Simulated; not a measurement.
# CH5AlOS: molecular dynamics

Purpose: to follow the molecule's vibrations and see whether its bonds hold. The start is relaxed first. Runs: 400 steps of 0.5 fs under a Langevin thermostat at 1000 K; 400 steps of 1 fs under a Langevin thermostat at 500 K. SMILES of the start: C[S][AlH][OH].

All numbers below are computed with an electronic-structure code (RHF/6-31G).

## Step 1: The system as given

Bond lengths: C1–S2 1.762 Å, S2–Al3 2.281 Å, Al3–O4 1.788 Å, C1–H5 1.111 Å, C1–H6 1.162 Å, C1–H7 1.144 Å, Al3–H8 1.584 Å, O4–H9 0.984 Å. Angles: C1–S2–Al3 93.9°, S2–C1–H5 114.8°, S2–C1–H6 111.4°, S2–C1–H7 109.9°, H5–C1–H6 108.5°, H5–C1–H7 107.7°, H6–C1–H7 103.9°, S2–Al3–O4 118.8°, S2–Al3–H8 118.3°, O4–Al3–H8 122.6°, Al3–O4–H9 112.0°.

Coordinates:

```xyz
9

C     0.0430    1.0050   -1.3461
S     1.3466    0.5923   -0.2349
Al    0.1612   -1.0691    0.7839
O    -0.7488   -0.6876    2.2748
H    -0.2716    0.1806   -2.0215
H    -0.8926    1.3932   -0.7773
H     0.3539    1.8910   -1.9990
H     0.2972   -2.5432    0.2198
H    -0.2004   -0.8086    3.0833
```

## Step 2: Relaxing the start

input.yaml

```yaml
crystal:
  periodic: [false, false, false]
  atoms:
    - { symbol: C, position_ang: [0.043, 1.005, -1.3461] }
    - { symbol: S, position_ang: [1.3466, 0.5923, -0.2349] }
    - { symbol: Al, position_ang: [0.1612, -1.0691, 0.7839] }
    - { symbol: O, position_ang: [-0.7488, -0.6876, 2.2748] }
    - { symbol: H, position_ang: [-0.2716, 0.1806, -2.0215] }
    - { symbol: H, position_ang: [-0.8926, 1.3932, -0.7773] }
    - { symbol: H, position_ang: [0.3539, 1.891, -1.999] }
    - { symbol: H, position_ang: [0.2972, -2.5432, 0.2198] }
    - { symbol: H, position_ang: [-0.2004, -0.8086, 3.0833] }
basis:
  gaussian: { orbitals: "6-31G" }
hamiltonian:
  xc: hf
relax:
  f_tol: 0.02
  max_steps: 40
scf:
  lower_state_search: "off"
output:
  orbitals: {}
```

On the command line:

```bash
$ dft run input.yaml --threads 1 --pin off --max-ram 2048MiB --backend cpu --events-out ev --progress --plain --runs-dir out
```

Standard output, cut to the lines that bear on the results:

```text
Warning: RAYON_NUM_THREADS=1 ignored (pool sized by the plan → 1); use --threads N
[...]
Functional definition: HF
[...]
701 factors; integrals over basis functions are off by at most 1.7e-4 eV
[...]
mean field -20544.76605180 eV, -755.0062266612 hartree, gradient 2.4e-6 eV, S^2 0.000000; 0 other end points of the search recorded, 0 dependent functions left out
[...]
reference -20544.76605180 eV, -755.0062266612 hartree; 24, 24 occupied and 30, 30 virtual orbitals, 701 factors
relax step   1: F+E_penalty+E_count = -20544.76605180 eV  Δ(F+E_penalty+E_count) = +0.000e0 eV  max|allowed force component| = 3.875e0 eV/Å  Δτ_max = 0.0000 Å  (24 SCF iters, accepted)
[...]
relax step   4: F+E_penalty+E_count = -20545.67765031 eV  Δ(F+E_penalty+E_count) = -3.768e-1 eV  max|allowed force component| = 1.720e0 eV/Å  Δτ_max = 0.2000 Å  (24 SCF iters, accepted)
[...]
relax step   7: F+E_penalty+E_count = -20545.85902145 eV  Δ(F+E_penalty+E_count) = -2.705e-2 eV  max|allowed force component| = 6.309e-1 eV/Å  Δτ_max = 0.1970 Å  (25 SCF iters, accepted)
[...]
relax step  10: F+E_penalty+E_count = -20545.98149460 eV  Δ(F+E_penalty+E_count) = -6.507e-2 eV  max|allowed force component| = 2.145e-1 eV/Å  Δτ_max = 0.2000 Å  (25 SCF iters, accepted)
[...]
relax step  13: F+E_penalty+E_count = -20545.99984548 eV  Δ(F+E_penalty+E_count) = -1.672e-3 eV  max|allowed force component| = 2.351e-2 eV/Å  Δτ_max = 0.0134 Å  (25 SCF iters, accepted)
[...]
relax step  14: F+E_penalty+E_count = -20546.00001094 eV  Δ(F+E_penalty+E_count) = -1.655e-4 eV  max|allowed force component| = 8.529e-3 eV/Å  Δτ_max = 0.0102 Å  (26 SCF iters, accepted)
Total energy: -20546.00001094 eV, -755.0515738229 hartree
Atom 0 at     0.063262     1.045531    -1.618686 Å, force     0.000296     0.001610     0.006652 eV/Å
Atom 1 at     0.449574     1.117423     0.229275 Å, force     0.001330     0.008529    -0.005664 eV/Å
Atom 2 at    -0.093983    -0.923695     1.016132 Å, force     0.001069     0.000482     0.006630 eV/Å
Atom 3 at     0.059934    -1.194714     2.655563 Å, force    -0.002232    -0.002856    -0.006331 eV/Å
Atom 4 at     0.332719     0.088520    -2.035395 Å, force     0.000952    -0.000325    -0.002919 eV/Å
Atom 5 at    -0.984281     1.240730    -1.775238 Å, force     0.000842    -0.000653    -0.001485 eV/Å
Atom 6 at     0.653758     1.820135    -2.077365 Å, force    -0.000708    -0.000268    -0.001101 eV/Å
Atom 7 at    -0.586126    -2.044271     0.009243 Å, force    -0.002358    -0.005582     0.001989 eV/Å
Atom 8 at     0.193644    -1.196059     3.579471 Å, force     0.000808    -0.000936     0.002228 eV/Å
Dipole moment:    -0.144679    -0.326065    -0.094149 e Å
Checks for a lower state left out: stability, starts, cluster_reference, orbital_swaps, neighbouring_geometries, increment
```

Run time: 17 s. Hardware: 1 thread of an Arm CPU, shared host; peak memory 0.13 GiB.

Step by step:

```tsv
step	energy from step 1 (eV)	largest force component (eV/Å)
1	0.0000	3.8753
2	-0.4743	2.3756
3	-0.5348	2.7867
4	-0.9116	1.7202
5	-1.0078	1.1611
6	-1.0659	0.2075
7	-1.0930	0.6309
8	-1.1180	0.9628
9	-1.1504	0.5222
10	-1.2154	0.2145
11	-1.2294	0.1517
12	-1.2321	0.1756
13	-1.2338	0.0235
14	-1.2340	0.0085
```

Step 1 is the start.

After: Bond lengths: C1–S2 1.889 Å, S2–Al3 2.254 Å, Al3–O4 1.669 Å, C1–H5 1.078 Å, C1–H6 1.077 Å, C1–H7 1.077 Å, Al3–H8 1.585 Å, O4–H9 0.934 Å. Angles: C1–S2–Al3 104.9°, S2–C1–H5 111.1°, S2–C1–H6 109.5°, S2–C1–H7 106.1°, H5–C1–H6 110.4°, H5–C1–H7 109.7°, H6–C1–H7 109.9°, S2–Al3–O4 117.9°, S2–Al3–H8 119.6°, O4–Al3–H8 122.5°, Al3–O4–H9 170.3°.

## Step 3: Run 1

400 steps of 0.5 fs under a Langevin thermostat at 1000 K, from the relaxed start.

input.yaml

```yaml
crystal:
  periodic: [false, false, false]
  atoms:
    - { symbol: C, position_ang: [0.063262, 1.045531, -1.618686] }
    - { symbol: S, position_ang: [0.449574, 1.117423, 0.229275] }
    - { symbol: Al, position_ang: [-0.093983, -0.923695, 1.016132] }
    - { symbol: O, position_ang: [0.059934, -1.194714, 2.655563] }
    - { symbol: H, position_ang: [0.332719, 0.08852, -2.035395] }
    - { symbol: H, position_ang: [-0.984281, 1.24073, -1.775238] }
    - { symbol: H, position_ang: [0.653758, 1.820135, -2.077365] }
    - { symbol: H, position_ang: [-0.586126, -2.044271, 0.009243] }
    - { symbol: H, position_ang: [0.193644, -1.196059, 3.579471] }
basis:
  gaussian: { orbitals: "6-31G" }
hamiltonian:
  xc: hf
md:
  timestep: 0.5
  n_steps: 400
  ensemble: nvt_langevin
  temperature: 1000.0
  initial_velocities: maxwell_boltzmann
  seed: 252151
  friction: 0.02
scf:
  lower_state_search: "off"
```

On the command line:

```bash
$ dft run input.yaml --threads 1 --pin off --max-ram 2048MiB --backend cpu --events-out ev --progress --plain --runs-dir out
```

Standard output, cut to the lines that bear on the results:

```text
Warning: RAYON_NUM_THREADS=1 ignored (pool sized by the plan → 1); use --threads N
[...]
[... 1 set-up line as earlier in the session ...]
[...]
702 factors; integrals over basis functions are off by at most 1.5e-4 eV
[...]
mean field -20545.99999471 eV, -755.0515732266 hartree, gradient 1.4e-6 eV, S^2 0.000000; 0 other end points of the search recorded, 0 dependent functions left out
[...]
reference -20545.99999471 eV, -755.0515732266 hartree; 24, 24 occupied and 30, 30 virtual orbitals, 702 factors
md step     0: t =     0.00 fs  T =   888.9 K  F+E_penalty+E_count = -20545.99999471 eV  E_kin = 1.034080 eV  (26 SCF iters)
[...]
md step    25: t =    12.50 fs  T =   330.9 K  F+E_penalty+E_count = -20545.57485955 eV  E_kin = 0.384932 eV  (25 SCF iters)
[...]
md step    50: t =    25.00 fs  T =   705.3 K  F+E_penalty+E_count = -20545.50570793 eV  E_kin = 0.820507 eV  (25 SCF iters)
[...]
md step    75: t =    37.50 fs  T =   620.6 K  F+E_penalty+E_count = -20545.12512903 eV  E_kin = 0.721996 eV  (26 SCF iters)
[...]
md step    98: t =    49.00 fs  T =   938.0 K  F+E_penalty+E_count = -20545.73426741 eV  E_kin = 1.091267 eV  (26 SCF iters)
md step    99: t =    49.50 fs  T =   855.7 K  F+E_penalty+E_count = -20545.70461743 eV  E_kin = 0.995420 eV  (26 SCF iters)
```

## Step 4: More of the same log: dynamics from the start

Output, continued, cut to the lines that bear on the results:

```text
md step   100: t =    50.00 fs  T =   824.8 K  F+E_penalty+E_count = -20545.67683456 eV  E_kin = 0.959549 eV  (26 SCF iters)
[...]
md step   132: t =    66.00 fs  T =   941.8 K  F+E_penalty+E_count = -20545.39768281 eV  E_kin = 1.095639 eV  (24 SCF iters)
[...]
md step   164: t =    82.00 fs  T =   795.7 K  F+E_penalty+E_count = -20545.17895447 eV  E_kin = 0.925727 eV  (25 SCF iters)
[...]
md step   196: t =    98.00 fs  T =   859.3 K  F+E_penalty+E_count = -20545.40972147 eV  E_kin = 0.999699 eV  (25 SCF iters)
[...]
md step   228: t =   114.00 fs  T =   841.9 K  F+E_penalty+E_count = -20545.25306984 eV  E_kin = 0.979406 eV  (25 SCF iters)
md step   229: t =   114.50 fs  T =   815.8 K  F+E_penalty+E_count = -20545.23351300 eV  E_kin = 0.949066 eV  (25 SCF iters)
```

## Step 5: The log goes on: dynamics from the start

Output, continued, cut to the lines that bear on the results:

```text
md step   230: t =   115.00 fs  T =   796.6 K  F+E_penalty+E_count = -20545.26684525 eV  E_kin = 0.926767 eV  (25 SCF iters)
[...]
md step   256: t =   128.00 fs  T =   474.7 K  F+E_penalty+E_count = -20545.06222278 eV  E_kin = 0.552251 eV  (25 SCF iters)
[...]
md step   282: t =   141.00 fs  T =   725.1 K  F+E_penalty+E_count = -20545.13782358 eV  E_kin = 0.843492 eV  (26 SCF iters)
[...]
md step   308: t =   154.00 fs  T =   814.0 K  F+E_penalty+E_count = -20545.34462006 eV  E_kin = 0.946920 eV  (25 SCF iters)
[...]
md step   399: t =   199.50 fs  T =  1142.8 K  F+E_penalty+E_count = -20545.28633286 eV  E_kin = 1.329493 eV  (25 SCF iters)
[...]
md step   400: t =   200.00 fs  T =  1180.3 K  F+E_penalty+E_count = -20545.28348883 eV  E_kin = 1.373108 eV  (25 SCF iters)
Total energy: -20545.28348883 eV, -755.0252421210 hartree
Atom 0 at    -0.942583     0.005513    -1.928990 Å, force    -2.793596     1.092165    -0.676458 eV/Å
Atom 1 at     0.078880     0.310746    -0.263169 Å, force    -0.903058    -1.448236    -1.011840 eV/Å
Atom 2 at    -0.370981    -1.649315     0.970543 Å, force     0.870422     1.438342     0.838169 eV/Å
Atom 3 at     0.243526    -1.665556     2.595924 Å, force    -0.818290     0.221730    -0.346097 eV/Å
Atom 4 at    -1.760482    -0.813898    -1.945726 Å, force     1.688715     1.414813     0.931680 eV/Å
Atom 5 at    -1.518147     1.014140    -2.081745 Å, force     1.414900    -2.251548     0.312996 eV/Å
Atom 6 at    -0.370070    -0.204019    -2.841408 Å, force     0.480503     0.377212     1.029870 eV/Å
Atom 7 at    -1.289875    -2.657740     0.211945 Å, force    -0.091193    -0.437228     0.089748 eV/Å
Atom 8 at     0.245946    -1.370339     3.508220 Å, force     0.151597    -0.407250    -1.168067 eV/Å
Dipole moment:    -0.394868    -0.403369     0.104227 e Å
Checks for a lower state left out: stability, starts, cluster_reference, orbital_swaps, neighbouring_geometries, increment
```

It took 5.1 min on 1 thread of an Arm CPU, shared host; peak memory 0.23 GiB.

## Step 6: What the atoms did

The trajectory, every 16 steps (energies from step 0):

```tsv
time (fs)	T (K)	potential energy change (meV/atom)
0.0	889	0.0
8.0	349	57.1
16.0	531	24.8
24.0	570	48.3
32.0	528	100.5
40.0	446	99.3
48.0	891	30.3
56.0	657	70.6
64.0	860	82.6
72.0	1104	81.0
80.0	651	118.1
88.0	505	134.4
96.0	859	75.8
104.0	744	83.0
112.0	497	112.9
120.0	746	78.8
128.0	475	104.2
136.0	922	75.0
144.0	766	101.8
152.0	791	65.5
160.0	788	56.0
168.0	663	56.9
176.0	1104	64.1
184.0	980	61.9
192.0	1065	87.2
200.0	1180	79.6
```

time (fs), T (K) and a bar:
```
      0.0        889 ####################
      8.5        319 
     17.5        553 ########
     26.0        791 ################
     35.0        442 ####
     43.5        655 ############
     52.0        898 ####################
     61.0        666 ############
     69.5       1087 ###########################
     78.5        692 #############
     87.0        666 ############
     95.5        836 ##################
    104.5        898 ####################
    113.0        776 ################
    121.5        702 #############
    130.5        467 #####
    139.0        658 ############
    148.0       1048 #########################
    156.5        888 ####################
    165.0        815 #################
    174.0       1015 ########################
    182.5       1106 ###########################
    191.5        963 ######################
    200.0       1180 ##############################
```

Maxima of the velocity power spectrum (cm⁻¹, relative height; resolution about 330 cm⁻¹): 250 (45), 630 (100), 1670 (33), 3250 (28).

## Step 7: Snapshots as a file

Extended XYZ, with forces in eV/Å:

```xyz
9
time_fs=25.0 T=705 dE=0.4943
C    -0.013    0.910   -1.754   -0.817    0.655   -0.200
S     0.430    1.047    0.198   -0.394    0.027   -1.787
Al   -0.097   -0.973    1.049    0.777   -0.950   -0.746
O     0.134   -1.128    2.691   -0.066    0.437    2.287
H    -0.150   -0.165   -2.029    0.323    1.334    0.272
H    -1.008    1.468   -1.875    1.965   -1.042    0.158
H     0.795    1.408   -2.389   -1.311   -0.945    1.475
H    -0.167   -2.353    0.128   -0.290    0.896    0.400
H     0.240   -0.935    3.633   -0.187   -0.412   -1.860
9
time_fs=50.0 T=825 dE=0.3232
C    -0.070    0.788   -1.808    1.016   -2.488    2.699
S     0.394    0.958    0.061    0.349    0.840   -0.396
Al   -0.143   -0.935    1.034    0.206   -0.533    1.113
O     0.183   -1.234    2.683   -0.484    0.259    0.177
H    -0.254   -0.250   -2.004   -0.167   -0.083   -0.327
H    -0.891    1.365   -1.892   -2.504    1.718   -0.779
H     0.759    1.129   -2.305    1.581    0.799   -1.269
H    -0.789   -1.952    0.043   -0.199   -0.472   -0.072
H     0.127   -1.211    3.635    0.202   -0.040   -1.146
9
time_fs=75.0 T=802 dE=0.8049
C    -0.249    0.567   -1.895    1.066    1.224    2.670
S     0.416    0.900    0.038   -0.476   -0.580   -1.601
Al   -0.256   -1.034    0.948   -1.711   -0.042    0.903
O     0.206   -1.318    2.583   -1.317    1.792   -2.875
H    -0.433   -0.466   -1.948   -0.457   -0.900   -0.419
H    -1.125    1.196   -1.960    0.395   -0.168   -0.487
H     0.648    0.846   -2.412   -0.448    0.262   -0.574
H    -1.629   -1.883    0.386    1.340    0.514    0.085
H     0.656   -1.926    3.060    1.608   -2.101    2.298
9
time_fs=100.0 T=772 dE=0.6923
C    -0.295    0.484   -1.728   -1.385   -2.646   -0.837
S     0.384    0.819   -0.028   -0.106   -0.745    0.402
Al   -0.491   -1.079    0.946    0.564    0.271   -0.006
O     0.212   -1.296    2.463   -2.000    1.696   -4.347
H    -0.663   -0.597   -1.830    1.259    1.340    0.167
H    -1.273    0.953   -1.769    0.789    1.032   -0.868
H     0.463    0.634   -2.522   -1.118    0.519    0.809
H    -1.485   -2.092    0.099    0.480    0.563    0.551
H     0.482   -1.693    3.194    1.518   -2.030    4.128
9
time_fs=125.0 T=919 dE=0.4533
C    -0.451    0.308   -1.822   -0.084    2.047    0.992
S     0.349    0.786   -0.062   -0.331   -0.327   -1.688
Al   -0.573   -1.023    0.876   -0.222   -0.121    1.549
O    -0.045   -1.378    2.477    0.293    0.354   -0.227
H    -0.748   -0.675   -1.719   -0.504   -1.862   -0.310
H    -1.333    0.922   -1.948    0.271    0.049    0.033
H     0.208    0.432   -2.652    0.599    0.185    0.120
H    -1.852   -1.781    0.284    0.408    0.036   -0.073
H     0.547   -1.064    3.153   -0.430   -0.361   -0.396
9
time_fs=150.0 T=856 dE=0.5428
C    -0.561    0.180   -1.948   -1.069   -0.328    1.215
S     0.239    0.674   -0.275   -0.565   -0.051    0.111
Al   -0.552   -1.139    0.824    0.431   -0.321    0.025
O    -0.093   -1.472    2.411   -0.114    0.171   -0.222
H    -0.611   -0.955   -1.882   -0.659    2.198   -1.111
H    -1.462    0.818   -2.158    0.534   -1.703    0.795
H     0.114    0.543   -2.645    1.492   -0.160   -1.389
H    -1.215   -2.299   -0.037   -0.175    0.194    0.073
H     0.465   -1.247    3.122    0.125    0.000    0.502
9
time_fs=175.0 T=1129 dE=0.5330
C    -0.651    0.083   -1.985    1.899    2.499   -0.406
S     0.151    0.448   -0.340    0.155   -0.080   -0.005
Al   -0.380   -1.350    0.853   -1.136   -0.827    0.630
O     0.044   -1.576    2.484   -0.393    0.176    0.735
H    -0.960   -0.854   -2.200   -0.509   -3.296   -0.038
H    -1.448    0.703   -2.165   -2.191    1.477    0.507
H     0.019    0.429   -2.737    0.932   -0.376   -0.244
H    -1.550   -2.349    0.249    0.735    0.378    0.068
H    -0.170   -1.655    3.416    0.508    0.049   -1.246
9
time_fs=200.0 T=1180 dE=0.7165
C    -0.943    0.005   -1.929   -2.794    1.092   -0.676
S     0.079    0.311   -0.263   -0.903   -1.448   -1.012
Al   -0.371   -1.649    0.971    0.870    1.438    0.838
O     0.243   -1.666    2.596   -0.818    0.222   -0.346
H    -1.760   -0.814   -1.946    1.689    1.415    0.932
H    -1.518    1.014   -2.082    1.415   -2.252    0.313
H    -0.370   -0.204   -2.841    0.480    0.377    1.030
H    -1.290   -2.658    0.212   -0.091   -0.437    0.090
H     0.246   -1.370    3.508    0.152   -0.407   -1.168
```

Reading of run 1. Against a set 1000 K the second half averages 845 K with a spread of 169 K. No bond forms or breaks.

(Part 1 of 2 ends here.)
